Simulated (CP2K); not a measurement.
# GaH2SeClO (SMILES [OH][Ga]([Cl])[SeH]): a first try and a second

Wanted: energy and forces of GaH2SeClO, GFN1-xTB.

The calculation is run with CP2K 2026.2.

### Step 1. Starting point

GaH2SeClO: 6 atoms, total charge 0, spin state singlet. As SMILES, `[OH][Ga]([Cl])[SeH]`. Geometry: a GFN2-xTB relaxation, a rough one for these elements and not checked as a minimum. This is one conformer, not always the lowest.

Bond lengths: O1–Ga2 1.741 Å, Ga2–Cl3 2.073 Å, Ga2–Se4 2.335 Å, O1–H5 0.954 Å, Se4–H6 1.448 Å. Angles: O1–Ga2–Cl3 113.1°, O1–Ga2–Se4 118.5°, Cl3–Ga2–Se4 128.3°, Ga2–O1–H5 137.2°, Ga2–Se4–H6 92.0°.

### Step 2. Try one

Contents of job.inp:

```
&GLOBAL
 PROJECT_NAME job
 RUN_TYPE ENERGY_FORCE
 PRINT_LEVEL MEDIUM
&END GLOBAL

&FORCE_EVAL
 METHOD Quickstep
 &DFT
  ! Quickstep
  &QS
   METHOD GFN2
   EPS_DEFAULT 1.0E-10
   &SE
    &COULOMB
     CUTOFF [angstrom] 50
     RC_RANGE [angstrom] 0
    &END COULOMB
    &EXCHANGE
     CUTOFF [angstrom] 50
     RC_RANGE [angstrom] 0
    &END EXCHANGE
   &END SE
  &END QS
  ! isolated system
  &POISSON
   PERIODIC NONE
   POISSON_SOLVER ANALYTIC
  &END POISSON
  &SCF
   SCF_GUESS ATOMIC
   EPS_SCF 1.0E-07
   MAX_SCF 100
   ADDED_MOS 8
   &DIAGONALIZATION
    ALGORITHM STANDARD
   &END DIAGONALIZATION
   &MIXING
    METHOD DIRECT_P_MIXING
    ALPHA 0.4
   &END MIXING
  &END SCF
  &PRINT
   &MOMENTS
    PERIODIC F
    REFERENCE COM
    MAX_MOMENT 1
   &END MOMENTS
   &MO ON
    ENERGIES T
    OCCUPATION_NUMBERS T
    NDIGITS 6
    &EACH
     QS_SCF 0
    &END EACH
    ADD_LAST NUMERIC
   &END MO
   &HIRSHFELD OFF
   &END HIRSHFELD
  &END PRINT
 &END DFT
 &SUBSYS
  &CELL
   ABC 18.8 19.6 19.4
   PERIODIC NONE
  &END CELL
  &COORD
   UNIT bohr
   O      2.0053396    -0.4207286    -1.8787468
   Ga     0.3178708    -0.9663492     0.8917240
   Cl     1.8583567    -3.8130138     3.0971288
   Se    -3.2652578     1.4812996     1.6933458
   H      1.8583567     0.6361007    -3.3321352
   H     -2.7746660     3.0826724    -0.4712977
  &END COORD
  &TOPOLOGY
   &CENTER_COORDINATES
   &END CENTER_COORDINATES
  &END TOPOLOGY
 &END SUBSYS
 ! extra output
 &PRINT
  &FORCES ON
  &END FORCES
 &END PRINT
&END FORCE_EVAL
```

Launch:

```console
OMP_NUM_THREADS=1 cp2k.psmp -i job.inp -o job.out
```

The log of the run:

```text
*******************************************************************************
 *   ___                                                                       *
 *  /   \                                                                      *
 * [ABORT]                                                                     *
 *  \___/                   invalid value for enumeration:GFN2                 *
 *    |                                                                        *
 *  O/|                                                                        *
 * /| |                                                                        *
 * / \                                     input/input_enumeration_types.F:215 *
 *******************************************************************************

 ===== Routine Calling Stack =====

            6 val_create_parsing
            5 section_vals_parse
            4 section_vals_parse
            3 section_vals_parse
            2 section_vals_parse
            1 read_input

Program received signal SIGABRT: Process abort signal.

Backtrace for this error:
#0  0x454a2576f957 in ???
#1  0x454a46024cac in __pthread_kill_implementation
#2  0x454a45fcbfb7 in raise
#3  0x454a45fb5d37 in abort
#4  0x454a25e42d83 in ???
#5  0x454a25e44297 in ???
#6  0x454a25e44497 in ???
#7  0x454a25fa226f in ???
#8  0x454a25fb183b in ???
#9  0x454a25fb367b in ???
#10  0x454a25fb38f7 in ???
#11  0x454a25fb38f7 in ???
#12  0x454a25fb38f7 in ???
#13  0x454a25889807 in ???
#14  0x454a260f4e8b in ???
#15  0x454a260f9d0b in ???
#16  0x454a25810db3 in ???
#17  0x454a2580ef13 in ???
#18  0x454a45fb6573 in __libc_start_call_main
#19  0x454a45fb6657 in __libc_start_main_impl
#20  0x454a2580f06f in ???
#21  0xffffffffffffffff in ???
```

Wall time 0.22 s (1 thread of Arm Neoverse V1, shared host).

### Step 3. Diagnosis

The program refused the input.

The log says `\___/                   invalid value for enumeration:GFN2`. What is wrong: the keyword for the method is given a word that it doesn't take. 

### Step 4. Second attempt

Contents of calc.inp:

```
&GLOBAL
   PROJECT_NAME calc
   RUN_TYPE ENERGY_FORCE
   PRINT_LEVEL MEDIUM
&END GLOBAL

&FORCE_EVAL
   METHOD Quickstep
   &DFT
      CHARGE 0
      MULTIPLICITY 1
      &QS
         METHOD XTB
         EPS_DEFAULT 1.0E-10
         &XTB
            GFN_TYPE 1
            CHECK_ATOMIC_CHARGES F
         &END XTB
      &END QS
      &POISSON
         PERIODIC NONE
         POISSON_SOLVER ANALYTIC
      &END POISSON
      &SCF
         SCF_GUESS ATOMIC
         EPS_SCF 1.0E-07
         MAX_SCF 40
         &OT ON
            MINIMIZER DIIS
            PRECONDITIONER FULL_ALL
         &END OT
         &OUTER_SCF
            EPS_SCF 1.0E-07
            MAX_SCF 5
         &END OUTER_SCF
      &END SCF
      &PRINT
         &MOMENTS
            PERIODIC F
            REFERENCE COM
            MAX_MOMENT 1
         &END MOMENTS
         &MO_CUBES
            NLUMO 3
            NHOMO -1
            WRITE_CUBE F
         &END MO_CUBES
         &HIRSHFELD OFF
         &END HIRSHFELD
      &END PRINT
   &END DFT
   &SUBSYS
      &CELL
         ABC [angstrom] 18.8 19.6 19.4
         PERIODIC NONE
      &END CELL
      &COORD
         O     10.794540     9.770600     8.767990
         Ga     9.901570     9.481870    10.234060
         Cl    10.716760     7.975480    11.401110
         Se     8.005460    10.777110    10.658260
         H     10.716760    10.329850     7.998890
         H      8.265070    11.624520     9.512780
      &END COORD
   &END SUBSYS
   &PRINT
      &FORCES ON
      &END FORCES
   &END PRINT
&END FORCE_EVAL
```

Launch:

```console
OMP_NUM_THREADS=1 cp2k.psmp -i calc.inp -o calc.out
```

The log of the run:

```text
CP2K| version string:                                       CP2K version 2026.2
[...]
 GLOBAL| Method name                                                        CP2K
[...]
 GLOBAL| Run type                                                   ENERGY_FORCE
[...]
                             - Atoms:                                          6
[...]
                             - Spherical basis functions:                     35
[...]
 Number of electrons:                                                         24
[...]
     1 OT DIIS     0.15E+00    0.0     0.08991186       -14.7177206785 -1.47E+01
[...]
    17 OT DIIS     0.15E+00    0.0     0.00000008       -14.8354716058 -4.57E-13
  *** SCF run converged in    17 steps ***
[...]
 TB_DIPOLE| Moment [Debye]         -2.06237600       2.06965936      -0.48736129
 TB_DIPOLE| Derivative [a.u.]       0.00000000       0.00000000       0.00000000
[...]
 ENERGY| Total FORCE_EVAL ( QS ) energy [hartree]            -14.835471605821791
 FORCES| Atomic forces [hartree/bohr]
 FORCES|   Atom     x               y               z               |f|
 FORCES|      1  8.26417947E-03 -4.98538287E-04 -8.91681639E-03   1.21677778E-02
 FORCES|      2 -2.63426104E-02  2.19043639E-02  1.37621804E-04   3.42600820E-02
 FORCES|      3  5.18565410E-03 -1.11366537E-02  9.34609466E-03   1.54358527E-02
 FORCES|      4  1.43703690E-02 -9.55149347E-03 -2.21273607E-03   1.73964000E-02
 FORCES|      5 -1.03365066E-03  6.51940956E-04  6.13446300E-04   1.36739791E-03
 FORCES|      6 -4.43941517E-04 -1.36961944E-03  1.03238970E-03   1.77165741E-03
 FORCES| Sum     5.38306379E-17 -6.13658430E-17 -6.63531730E-17
 FORCES| Total atomic force                                       1.05196235E-16
[...]
```

Wall time 0.48 s (1 thread of Arm Neoverse V1, shared host).

### Step 5. Summary of results

Level: GFN1-xTB.

| quantity | value |
| --- | --- |
| total energy | -14.83547 Eh |
| dipole moment (from atomic charges alone) | 2.96 D |
| HOMO energy | -11.04 eV |
| dispersion energy | -5.41 kJ/mol |
| largest force on an atom | 1.762 eV/Å |

In words: The largest force is 1.76 eV/Å: the shape isn't a stationary point for this species at this level.
